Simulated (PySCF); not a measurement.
**C₃H₇BO: core binding energies at several levels of theory**

How much do the core binding energies of C₃H₇BO (`BC(=C)OC`) depend on the level of theory, and what does each level cost?

The runs use PySCF 2.14.0, with density-fitted response routines of our own; the level of theory stands in each step. All values are computed, except where a source is named. Atoms count from 0, in the outputs and in this text.

## Step 1: Starting geometry

12 atoms, charge 0, multiplicity 1; geometry from: GFN2-xTB. The atoms were then displaced at random by about 0.01 Å, so the start is not that level's minimum.

Bonds of the start (Å): B0–C1 1.53, C1–C2 1.34, C1–O3 1.34, O3–C4 1.43, B0–H5 1.20, B0–H6 1.16, C2–H7 1.11, C2–H8 1.06, C4–H9 1.08, C4–H10 1.11, C4–H11 1.10.

## Step 2: Optimising the geometry at PBE0-D3(BJ)/def2-SVP

What the job is given:

```
{"job": {"xc": "PBE0", "basis": "def2-SVP", "d3": "d3bj", "grid": 1, "shake": 0.01, "kind": "geom"}, "charge": 0, "multiplicity": 1}
B      0.569900     1.039630     0.983350
C      0.594530    -0.171050     0.041440
C      1.759660    -0.756840    -0.248170
O     -0.457550    -0.748590    -0.561620
C     -1.767580    -0.216960    -0.329180
H     -0.444320     1.620870     1.261330
H      1.570290     1.449870     1.415530
H      2.712100    -0.376600     0.169810
H      1.832880    -1.608170    -0.869160
H     -2.460970    -0.830630    -0.878070
H     -2.038780    -0.256590     0.751190
H     -1.830460     0.826790    -0.657220
```

On the command line:

```
$ OMP_NUM_THREADS=1 python probes_run.py task.json out
```

One launch serves the whole session: the jobs run in the order shown.

What it wrote:

```text
step   0  E = -218.11750669  max force = 0.040080
step   1  E = -218.12208356  max force = 0.008807
step   2  E = -218.12237455  max force = 0.002772
step   3  E = -218.12243268  max force = 0.001870
step   4  E = -218.12248312  max force = 0.000642
step   5  E = -218.12249495  max force = 0.000477
step   6  E = -218.12250280  max force = 0.000310
optimisation converged
```

Wall time 21 s (1 thread of Arm Neoverse V2, shared host); peak memory 0.43 GiB.

The steps of the relaxation:

| step | energy from step 0 (eV) | largest force component (eV/Å) |
| --- | --- | --- |
| 0 | 0.0000 | 2.0610 |
| 1 | -0.1245 | 0.4529 |
| 2 | -0.1325 | 0.1425 |
| 3 | -0.1340 | 0.0962 |
| 4 | -0.1354 | 0.0330 |
| 5 | -0.1357 | 0.0245 |
| 6 | -0.1360 | 0.0159 |

Distances of close pairs at the start and the end, largest changes first:

| bond | before (Å) | after (Å) | change (Å) |
| --- | --- | --- | --- |
| B0–H6 | 1.164 | 1.206 | +0.042 |
| C2–H8 | 1.056 | 1.095 | +0.039 |
| O3–C4 | 1.433 | 1.400 | -0.033 |
| C4–H9 | 1.076 | 1.099 | +0.022 |
| C1–C2 | 1.336 | 1.356 | +0.020 |
| C2–H7 | 1.107 | 1.089 | -0.018 |
| B0–C1 | 1.534 | 1.548 | +0.014 |
| C1–O3 | 1.343 | 1.356 | +0.013 |

The next job starts from the end point, and lists it.

| at the end point | value |
| --- | --- |
| rotational constants (GHz, main isotopes) | 9.039, 4.267, 2.953 |
| dipole moment (D) | 0.55 |

## Step 3: Core holes by ΔSCF: SCAN, X2C

What the job is given:

```
{"job": {"kind": "xps"}, "charge": 0, "multiplicity": 1}
B      0.552873     1.034368     0.971869
C      0.573914    -0.224268     0.071378
C      1.762958    -0.853413    -0.099369
O     -0.499718    -0.765113    -0.555756
C     -1.743206    -0.134664    -0.427809
H     -0.448745     1.659355     1.222154
H      1.603137     1.393982     1.444346
H      2.658978    -0.462009     0.380750
H      1.844304    -1.756644    -0.713917
H     -2.451968    -0.711264    -1.037717
H     -2.100567    -0.124614     0.617029
H     -1.723072     0.905917    -0.796206
```

With the program's defaults for keys left out, this is: delta-SCF UKS SCAN, pcX-2 on the ionised atom, pcseg-1 elsewhere, spin-free X2C.

What it wrote:

```text
ground state, core basis on atom 0 (B), 136 functions
  cycle   1  E = -218.45105814  |g| = 4.72e-01
  cycle   2  E = -218.38537279  |g| = 7.50e-01
  cycle   3  E = -218.49775046  |g| = 1.46e-01
  cycle   4  E = -218.50178565  |g| = 4.98e-02
  cycle   5  E = -218.50207731  |g| = 3.80e-02
  cycle   6  E = -218.50257089  |g| = 5.03e-03
  cycle   7  E = -218.50257694  |g| = 1.73e-03
  cycle   8  E = -218.50257783  |g| = 4.08e-04
  E(ground) = -218.51378531 Eh
hole in B 1s of atom 0
  cycle   1  E = -210.89235904  |g| = 1.15e+00
  cycle   2  E = -209.29766372  |g| = 1.99e+00
  cycle   3  E = -211.09087909  |g| = 6.85e-01
  cycle   4  E = -211.26478670  |g| = 3.68e-01
  cycle   5  E = -211.32751845  |g| = 7.20e-02
  cycle   6  E = -211.33106646  |g| = 7.08e-02
  cycle   7  E = -211.33476122  |g| = 4.94e-02
  cycle   8  E = -211.33661902  |g| = 2.11e-02
  cycle   9  E = -211.33708895  |g| = 8.45e-03
  cycle  10  E = -211.33712993  |g| = 1.81e-03
  cycle  11  E = -211.33713092  |g| = 1.60e-03
  cycle  12  E = -211.33713330  |g| = 5.75e-04
  cycle  13  E = -211.33713295  |g| = 2.66e-04
  E(ion) = -211.34722867 Eh   <S^2> = 1.4195   hole on atom = 1.000   binding energy = 195.012 eV
ground state, core basis on atom 1 (C), 136 functions
  cycle   1  E = -218.51461873  |g| = 5.86e-02
  cycle   2  E = -218.51405716  |g| = 4.55e-02
  cycle   3  E = -218.51369796  |g| = 5.74e-02
  cycle   4  E = -218.51472822  |g| = 5.31e-03
  cycle   5  E = -218.51473691  |g| = 1.24e-03
  cycle   6  E = -218.51473546  |g| = 3.67e-04
  E(ground) = -218.52494357 Eh
hole in C 1s of atom 1
  cycle   1  E = -207.22305562  |g| = 1.51e+00
  cycle   2  E = -206.11701839  |g| = 2.11e+00
  cycle   3  E = -207.66073200  |g| = 5.27e-01
  cycle   4  E = -207.68441060  |g| = 4.35e-01
  cycle   5  E = -207.78822543  |g| = 1.25e-01
  cycle   6  E = -207.79376349  |g| = 4.55e-02
  cycle   7  E = -207.79475306  |g| = 1.28e-02
  cycle   8  E = -207.79494905  |g| = 8.09e-03
  cycle   9  E = -207.79507126  |g| = 5.86e-03
  cycle  10  E = -207.79520068  |g| = 4.69e-03
  cycle  11  E = -207.79529961  |g| = 3.20e-03
  cycle  12  E = -207.79533274  |g| = 1.30e-03
  cycle  13  E = -207.79533687  |g| = 5.61e-04
  cycle  14  E = -207.79533659  |g| = 3.32e-04
  E(ion) = -207.80328227 Eh   <S^2> = 0.8601   hole on atom = 1.000   binding energy = 291.751 eV
ground state, core basis on atom 2 (C), 136 functions
  cycle   1  E = -218.51160827  |g| = 6.17e-02
  cycle   2  E = -218.51038267  |g| = 7.10e-02
  cycle   3  E = -218.51111661  |g| = 4.87e-02
  cycle   4  E = -218.51182482  |g| = 9.22e-03
  cycle   5  E = -218.51184423  |g| = 1.52e-03
  cycle   6  E = -218.51184479  |g| = 4.54e-04
  E(ground) = -218.52179101 Eh
hole in C 1s of atom 2
  cycle   1  E = -207.25536501  |g| = 1.51e+00
  cycle   2  E = -206.19446840  |g| = 2.03e+00
  cycle   3  E = -207.66297424  |g| = 6.65e-01
  cycle   4  E = -207.73484981  |g| = 5.36e-01
  cycle   5  E = -207.84841551  |g| = 8.18e-02
  cycle   6  E = -207.85068700  |g| = 3.07e-02
  cycle   7  E = -207.85118625  |g| = 8.14e-03
  cycle   8  E = -207.85124763  |g| = 4.90e-03
  cycle   9  E = -207.85126574  |g| = 2.59e-03
  cycle  10  E = -207.85127835  |g| = 1.33e-03
  cycle  11  E = -207.85127919  |g| = 3.13e-04
  E(ion) = -207.85998044 Eh   <S^2> = 0.8032   hole on atom = 1.000   binding energy = 290.123 eV
ground state, core basis on atom 3 (O), 136 functions
  cycle   1  E = -218.54102622  |g| = 9.46e-02
  cycle   2  E = -218.54074657  |g| = 4.94e-02
  cycle   3  E = -218.54061106  |g| = 5.71e-02
  cycle   4  E = -218.54118696  |g| = 3.18e-03
  cycle   5  E = -218.54118790  |g| = 9.90e-04
  cycle   6  E = -218.54118904  |g| = 4.55e-04
  E(ground) = -218.54918981 Eh
hole in O 1s of atom 3
  cycle   1  E = -197.91350389  |g| = 2.23e+00
  cycle   2  E = -197.15033248  |g| = 2.37e+00
  cycle   3  E = -198.57974523  |g| = 6.01e-01
  cycle   4  E = -198.60839458  |g| = 4.75e-01
  cycle   5  E = -198.73793415  |g| = 8.15e-02
  cycle   6  E = -198.74107900  |g| = 2.19e-02
  cycle   7  E = -198.74137006  |g| = 6.64e-03
  cycle   8  E = -198.74139233  |g| = 2.29e-03
  cycle   9  E = -198.74139410  |g| = 5.50e-04
  cycle  10  E = -198.74139446  |g| = 1.44e-04
  E(ion) = -198.74902159 Eh   <S^2> = 0.7618   hole on atom = 1.000   binding energy = 538.790 eV
ground state, core basis on atom 4 (C), 136 functions
  cycle   1  E = -218.51184881  |g| = 7.61e-02
  cycle   2  E = -218.51036045  |g| = 1.02e-01
  cycle   3  E = -218.51211854  |g| = 3.08e-02
  cycle   4  E = -218.51219351  |g| = 2.12e-02
  cycle   5  E = -218.51233920  |g| = 1.27e-03
  cycle   6  E = -218.51233915  |g| = 2.43e-04
  E(ground) = -218.52147213 Eh
hole in C 1s of atom 4
  cycle   1  E = -207.21842600  |g| = 1.50e+00
  cycle   2  E = -205.71466967  |g| = 2.17e+00
  cycle   3  E = -207.52755997  |g| = 7.06e-01
  cycle   4  E = -207.65754874  |g| = 4.72e-01
  cycle   5  E = -207.75067929  |g| = 1.76e-01
  cycle   6  E = -207.76386112  |g| = 9.44e-02
  cycle   7  E = -207.76839931  |g| = 1.89e-02
  cycle   8  E = -207.76854721  |g| = 1.10e-02
  cycle   9  E = -207.76862215  |g| = 4.08e-03
  cycle  10  E = -207.76863675  |g| = 1.93e-03
  cycle  11  E = -207.76864010  |g| = 6.95e-04
  cycle  12  E = -207.76864117  |g| = 1.91e-04
  E(ion) = -207.77677778 Eh   <S^2> = 0.7723   hole on atom = 1.000   binding energy = 292.378 eV
```

Wall time 27 s (1 thread of Arm Neoverse V2, shared host); peak memory 0.47 GiB.

The holes in one table. −ε is the ground-state orbital energy:

| hole | stands for | environment | ΔSCF (eV) | −ε (eV) | ⟨S²⟩ |
| --- | --- | --- | --- | --- | --- |
| B1s on B0 | B0 | boron bonded to C, 2 H | 195.01 (doubtful) | 180.2 | 1.419 |
| C1s on C1 | C1 | alkene carbon bearing oxygen | 291.75 (doubtful) | 274.9 | 0.860 |
| C1s on C2 | C2 | β carbon of an enol-ether or enamine type C=C | 290.12 | 273.9 | 0.803 |
| O1s on O3 | O3 | ether oxygen | 538.79 | 517.3 | 0.762 |
| C1s on C4 | C4 | methyl carbon bonded to O | 292.38 | 275.0 | 0.772 |

Doubtful: the ion did not converge, its hole moved, or its ⟨S²⟩ is well above 0.75.

## Step 4: Core-electron binding energies: B3LYP, X2C

Settings changed since step 3:

```diff
@@ -1,2 +1,2 @@
-{"job": {"kind": "xps"}, "charge": 0, "multiplicity": 1}
+{"job": {"kind": "xps", "xc": "B3LYP"}, "charge": 0, "multiplicity": 1}
 B      0.552873     1.034368     0.971869
```

With the program's defaults for keys left out, this is: delta-SCF UKS B3LYP, pcX-2 on the ionised atom, pcseg-1 elsewhere, spin-free X2C.

What it wrote:

```text
ground state, core basis on atom 0 (B), 136 functions
  cycle   1  E = -218.58133547  |g| = 4.72e-01
  cycle   2  E = -218.52770083  |g| = 7.24e-01
  cycle   3  E = -218.62567165  |g| = 9.72e-02
  cycle   4  E = -218.62731887  |g| = 4.13e-02
  cycle   5  E = -218.62768258  |g| = 1.96e-02
  cycle   6  E = -218.62780076  |g| = 2.97e-03
  cycle   7  E = -218.62780226  |g| = 8.35e-04
  cycle   8  E = -218.62780251  |g| = 1.27e-04
  E(ground) = -218.62812831 Eh
hole in B 1s of atom 0
  cycle   1  E = -211.00282448  |g| = 1.16e+00
  cycle   2  E = -209.65125872  |g| = 1.87e+00
  cycle   3  E = -211.23663945  |g| = 6.27e-01
  cycle   4  E = -211.40460330  |g| = 2.63e-01
  cycle   5  E = -211.43222093  |g| = 6.08e-02
  cycle   6  E = -211.43517488  |g| = 2.48e-02
  cycle   7  E = -211.43639825  |g| = 2.22e-02
  cycle   8  E = -211.43765203  |g| = 1.97e-02
  cycle   9  E = -211.43918872  |g| = 1.82e-02
  cycle  10  E = -211.43994612  |g| = 1.08e-02
  cycle  11  E = -211.44013931  |g| = 5.58e-03
  cycle  12  E = -211.44015912  |g| = 2.97e-03
  cycle  13  E = -211.44022152  |g| = 4.62e-04
  cycle  14  E = -211.44022115  |g| = 2.20e-04
  E(ion) = -211.44057773 Eh   <S^2> = 1.2473   hole on atom = 1.000   binding energy = 195.583 eV
ground state, core basis on atom 1 (C), 136 functions
  cycle   1  E = -218.63764280  |g| = 4.52e-02
  cycle   2  E = -218.63754260  |g| = 3.01e-02
  cycle   3  E = -218.63765706  |g| = 1.99e-02
  cycle   4  E = -218.63774091  |g| = 5.46e-03
  cycle   5  E = -218.63774953  |g| = 7.64e-04
  cycle   6  E = -218.63774900  |g| = 2.02e-04
  E(ground) = -218.63803682 Eh
hole in C 1s of atom 1
  cycle   1  E = -207.34981640  |g| = 1.52e+00
  cycle   2  E = -206.48214010  |g| = 2.00e+00
  cycle   3  E = -207.83726381  |g| = 4.12e-01
  cycle   4  E = -207.87602173  |g| = 2.63e-01
  cycle   5  E = -207.91070154  |g| = 8.47e-02
  cycle   6  E = -207.91342201  |g| = 2.50e-02
  cycle   7  E = -207.91372302  |g| = 4.70e-03
  cycle   8  E = -207.91376608  |g| = 3.10e-03
  cycle   9  E = -207.91379607  |g| = 1.85e-03
  cycle  10  E = -207.91382003  |g| = 8.95e-04
  cycle  11  E = -207.91382410  |g| = 3.64e-04
  E(ion) = -207.91409546 Eh   <S^2> = 0.7806   hole on atom = 1.000   binding energy = 291.813 eV
ground state, core basis on atom 2 (C), 136 functions
  cycle   1  E = -218.63510561  |g| = 4.50e-02
  cycle   2  E = -218.63486357  |g| = 3.59e-02
  cycle   3  E = -218.63499764  |g| = 2.70e-02
  cycle   4  E = -218.63519614  |g| = 5.16e-03
  cycle   5  E = -218.63520142  |g| = 5.36e-04
  cycle   6  E = -218.63520186  |g| = 1.37e-04
  E(ground) = -218.63551404 Eh
hole in C 1s of atom 2
  cycle   1  E = -207.38143746  |g| = 1.51e+00
  cycle   2  E = -206.57231335  |g| = 1.93e+00
  cycle   3  E = -207.85506949  |g| = 5.25e-01
  cycle   4  E = -207.89620455  |g| = 4.30e-01
  cycle   5  E = -207.96692940  |g| = 5.69e-02
  cycle   6  E = -207.96804325  |g| = 2.18e-02
  cycle   7  E = -207.96831182  |g| = 4.50e-03
  cycle   8  E = -207.96833366  |g| = 2.44e-03
  cycle   9  E = -207.96834413  |g| = 1.23e-03
  cycle  10  E = -207.96834925  |g| = 5.06e-04
  cycle  11  E = -207.96834994  |g| = 1.37e-04
  E(ion) = -207.96865723 Eh   <S^2> = 0.7763   hole on atom = 1.000   binding energy = 290.260 eV
ground state, core basis on atom 3 (O), 136 functions
  cycle   1  E = -218.66308176  |g| = 6.69e-02
  cycle   2  E = -218.66280109  |g| = 4.38e-02
  cycle   3  E = -218.66279320  |g| = 4.28e-02
  cycle   4  E = -218.66319300  |g| = 4.66e-03
  cycle   5  E = -218.66319791  |g| = 9.23e-04
  cycle   6  E = -218.66319902  |g| = 1.21e-04
  E(ground) = -218.66345021 Eh
hole in O 1s of atom 3
  cycle   1  E = -198.04927694  |g| = 2.24e+00
  cycle   2  E = -197.48440480  |g| = 2.30e+00
  cycle   3  E = -198.79009019  |g| = 4.46e-01
  cycle   4  E = -198.81239274  |g| = 3.31e-01
  cycle   5  E = -198.86999421  |g| = 5.02e-02
  cycle   6  E = -198.87107453  |g| = 8.74e-03
  cycle   7  E = -198.87111886  |g| = 2.16e-03
  cycle   8  E = -198.87112153  |g| = 7.33e-04
  cycle   9  E = -198.87112163  |g| = 2.46e-04
  E(ion) = -198.87134845 Eh   <S^2> = 0.7571   hole on atom = 1.000   binding energy = 538.571 eV
ground state, core basis on atom 4 (C), 136 functions
  cycle   1  E = -218.63518237  |g| = 5.62e-02
  cycle   2  E = -218.63472264  |g| = 6.38e-02
  cycle   3  E = -218.63539700  |g| = 1.79e-02
  cycle   4  E = -218.63544238  |g| = 8.13e-03
  cycle   5  E = -218.63546037  |g| = 1.29e-03
  cycle   6  E = -218.63546047  |g| = 1.65e-04
  E(ground) = -218.63563310 Eh
hole in C 1s of atom 4
  cycle   1  E = -207.34322939  |g| = 1.50e+00
  cycle   2  E = -206.66309144  |g| = 1.85e+00
  cycle   3  E = -207.83898801  |g| = 3.30e-01
  cycle   4  E = -207.86669499  |g| = 1.90e-01
  cycle   5  E = -207.88584977  |g| = 5.55e-02
  cycle   6  E = -207.88739603  |g| = 2.27e-02
  cycle   7  E = -207.88764727  |g| = 4.30e-03
  cycle   8  E = -207.88765704  |g| = 2.22e-03
  cycle   9  E = -207.88766002  |g| = 8.92e-04
  cycle  10  E = -207.88766039  |g| = 2.99e-04
  E(ion) = -207.88783604 Eh   <S^2> = 0.7611   hole on atom = 1.000   binding energy = 292.462 eV
```

Wall time 28 s (1 thread of Arm Neoverse V2, shared host); peak memory 0.51 GiB.

Binding energies by hole, beside the orbital energy of the ground state; the difference holds orbital relaxation and, for a density functional, its self-interaction error:

| hole | stands for | environment | ΔSCF (eV) | −ε (eV) | ⟨S²⟩ |
| --- | --- | --- | --- | --- | --- |
| B1s on B0 | B0 | boron bonded to C, 2 H | 195.58 (doubtful) | 183.8 | 1.247 |
| C1s on C1 | C1 | alkene carbon bearing oxygen | 291.81 | 278.3 | 0.781 |
| C1s on C2 | C2 | β carbon of an enol-ether or enamine type C=C | 290.26 | 277.3 | 0.776 |
| O1s on O3 | O3 | ether oxygen | 538.57 | 521.5 | 0.757 |
| C1s on C4 | C4 | methyl carbon bonded to O | 292.46 | 278.4 | 0.761 |

Doubtful: the ion did not converge, its hole moved, or its ⟨S²⟩ is well above 0.75.

## Step 5: Core holes by ΔSCF: PBE0, X2C

Settings changed since step 4:

```diff
@@ -1,2 +1,2 @@
-{"job": {"kind": "xps", "xc": "B3LYP"}, "charge": 0, "multiplicity": 1}
+{"job": {"kind": "xps", "xc": "PBE0"}, "charge": 0, "multiplicity": 1}
 B      0.552873     1.034368     0.971869
```

Level: delta-SCF UKS PBE0, pcX-2 on the ionised atom, pcseg-1 elsewhere, spin-free X2C.

What it wrote:

```text
ground state, core basis on atom 0 (B), 136 functions
  cycle   1  E = -218.30845417  |g| = 4.22e-01
  cycle   2  E = -218.27928273  |g| = 5.92e-01
  cycle   3  E = -218.34417709  |g| = 8.00e-02
  cycle   4  E = -218.34527508  |g| = 3.31e-02
  cycle   5  E = -218.34551235  |g| = 1.47e-02
  cycle   6  E = -218.34557763  |g| = 2.15e-03
  cycle   7  E = -218.34557855  |g| = 5.58e-04
  cycle   8  E = -218.34557892  |g| = 1.08e-04
  E(ground) = -218.34588210 Eh
hole in B 1s of atom 0
  cycle   1  E = -210.74495757  |g| = 1.16e+00
  cycle   2  E = -209.55373264  |g| = 1.77e+00
  cycle   3  E = -210.98386085  |g| = 6.08e-01
  cycle   4  E = -211.15427272  |g| = 2.22e-01
  cycle   5  E = -211.17455251  |g| = 6.34e-02
  cycle   6  E = -211.17846737  |g| = 2.96e-02
  cycle   7  E = -211.18035671  |g| = 2.82e-02
  cycle   8  E = -211.18238417  |g| = 2.62e-02
  cycle   9  E = -211.18521254  |g| = 2.02e-02
  cycle  10  E = -211.18586872  |g| = 5.70e-03
  cycle  11  E = -211.18586411  |g| = 2.73e-03
  cycle  12  E = -211.18590685  |g| = 1.03e-03
  cycle  13  E = -211.18590836  |g| = 5.35e-04
  cycle  14  E = -211.18590855  |g| = 1.71e-04
  E(ion) = -211.18622594 Eh   <S^2> = 1.3432   hole on atom = 1.000   binding energy = 194.824 eV
ground state, core basis on atom 1 (C), 136 functions
  cycle   1  E = -218.35666162  |g| = 6.01e-02
  cycle   2  E = -218.35662267  |g| = 2.44e-02
  cycle   3  E = -218.35664832  |g| = 2.21e-02
  cycle   4  E = -218.35675538  |g| = 3.24e-03
  cycle   5  E = -218.35675796  |g| = 4.61e-04
  E(ground) = -218.35704683 Eh
hole in C 1s of atom 1
  cycle   1  E = -207.08869848  |g| = 1.52e+00
  cycle   2  E = -206.39148739  |g| = 1.87e+00
  cycle   3  E = -207.58302397  |g| = 3.92e-01
  cycle   4  E = -207.62611207  |g| = 2.18e-01
  cycle   5  E = -207.64975581  |g| = 6.94e-02
  cycle   6  E = -207.65164513  |g| = 2.13e-02
  cycle   7  E = -207.65189969  |g| = 5.28e-03
  cycle   8  E = -207.65198592  |g| = 3.88e-03
  cycle   9  E = -207.65205771  |g| = 2.52e-03
  cycle  10  E = -207.65211077  |g| = 1.24e-03
  cycle  11  E = -207.65211554  |g| = 4.32e-04
  E(ion) = -207.65237678 Eh   <S^2> = 0.8009   hole on atom = 1.000   binding energy = 291.289 eV
ground state, core basis on atom 2 (C), 136 functions
  cycle   1  E = -218.35332434  |g| = 6.09e-02
  cycle   2  E = -218.35310038  |g| = 3.59e-02
  cycle   3  E = -218.35310906  |g| = 3.48e-02
  cycle   4  E = -218.35343308  |g| = 4.38e-03
  cycle   5  E = -218.35343730  |g| = 3.90e-04
  E(ground) = -218.35372673 Eh
hole in C 1s of atom 2
  cycle   1  E = -207.12027343  |g| = 1.51e+00
  cycle   2  E = -206.48041812  |g| = 1.80e+00
  cycle   3  E = -207.60744259  |g| = 4.89e-01
  cycle   4  E = -207.65473187  |g| = 3.66e-01
  cycle   5  E = -207.70586300  |g| = 5.28e-02
  cycle   6  E = -207.70690901  |g| = 1.80e-02
  cycle   7  E = -207.70711587  |g| = 4.65e-03
  cycle   8  E = -207.70715302  |g| = 2.83e-03
  cycle   9  E = -207.70717368  |g| = 1.58e-03
  cycle  10  E = -207.70718276  |g| = 6.14e-04
  cycle  11  E = -207.70718331  |g| = 1.58e-04
  E(ion) = -207.70746936 Eh   <S^2> = 0.7874   hole on atom = 1.000   binding energy = 289.699 eV
ground state, core basis on atom 3 (O), 136 functions
  cycle   1  E = -218.38243465  |g| = 9.16e-02
  cycle   2  E = -218.38204450  |g| = 5.04e-02
  cycle   3  E = -218.38192126  |g| = 5.45e-02
  cycle   4  E = -218.38261520  |g| = 3.50e-03
  cycle   5  E = -218.38261774  |g| = 8.26e-04
  cycle   6  E = -218.38261730  |g| = 1.34e-04
  E(ground) = -218.38285348 Eh
hole in O 1s of atom 3
  cycle   1  E = -197.78286703  |g| = 2.24e+00
  cycle   2  E = -197.36137558  |g| = 2.18e+00
  cycle   3  E = -198.53937620  |g| = 4.12e-01
  cycle   4  E = -198.56578420  |g| = 2.79e-01
  cycle   5  E = -198.60608831  |g| = 4.37e-02
  cycle   6  E = -198.60690550  |g| = 7.03e-03
  cycle   7  E = -198.60693436  |g| = 1.84e-03
  cycle   8  E = -198.60693639  |g| = 6.86e-04
  cycle   9  E = -198.60693679  |g| = 2.74e-04
  E(ion) = -198.60712921 Eh   <S^2> = 0.7584   hole on atom = 1.000   binding energy = 538.125 eV
ground state, core basis on atom 4 (C), 136 functions
  cycle   1  E = -218.35325310  |g| = 7.34e-02
  cycle   2  E = -218.35268192  |g| = 7.27e-02
  cycle   3  E = -218.35352125  |g| = 2.46e-02
  cycle   4  E = -218.35362386  |g| = 7.76e-03
  cycle   5  E = -218.35364008  |g| = 9.67e-04
  cycle   6  E = -218.35364094  |g| = 1.58e-04
  E(ground) = -218.35380372 Eh
hole in C 1s of atom 4
  cycle   1  E = -207.08467816  |g| = 1.51e+00
  cycle   2  E = -206.60141096  |g| = 1.69e+00
  cycle   3  E = -207.58592169  |g| = 3.11e-01
  cycle   4  E = -207.61465896  |g| = 1.56e-01
  cycle   5  E = -207.62704744  |g| = 4.07e-02
  cycle   6  E = -207.62784864  |g| = 1.77e-02
  cycle   7  E = -207.62800435  |g| = 3.81e-03
  cycle   8  E = -207.62801316  |g| = 2.08e-03
  cycle   9  E = -207.62801678  |g| = 8.74e-04
  cycle  10  E = -207.62801728  |g| = 2.56e-04
  E(ion) = -207.62817901 Eh   <S^2> = 0.7647   hole on atom = 1.000   binding energy = 291.859 eV
```

It took 27 s on 1 thread of Arm Neoverse V2, shared host; peak memory 0.51 GiB.

The holes in one table. −ε is the ground-state orbital energy:

| hole | stands for | environment | ΔSCF (eV) | −ε (eV) | ⟨S²⟩ |
| --- | --- | --- | --- | --- | --- |
| B1s on B0 | B0 | boron bonded to C, 2 H | 194.82 (doubtful) | 184.7 | 1.343 |
| C1s on C1 | C1 | alkene carbon bearing oxygen | 291.29 | 279.6 | 0.801 |
| C1s on C2 | C2 | β carbon of an enol-ether or enamine type C=C | 289.70 | 278.7 | 0.787 |
| O1s on O3 | O3 | ether oxygen | 538.12 | 523.7 | 0.758 |
| C1s on C4 | C4 | methyl carbon bonded to O | 291.86 | 279.7 | 0.765 |

Doubtful: the ion did not converge, its hole moved, or its ⟨S²⟩ is well above 0.75.

(Continued in part 2 of 3.)
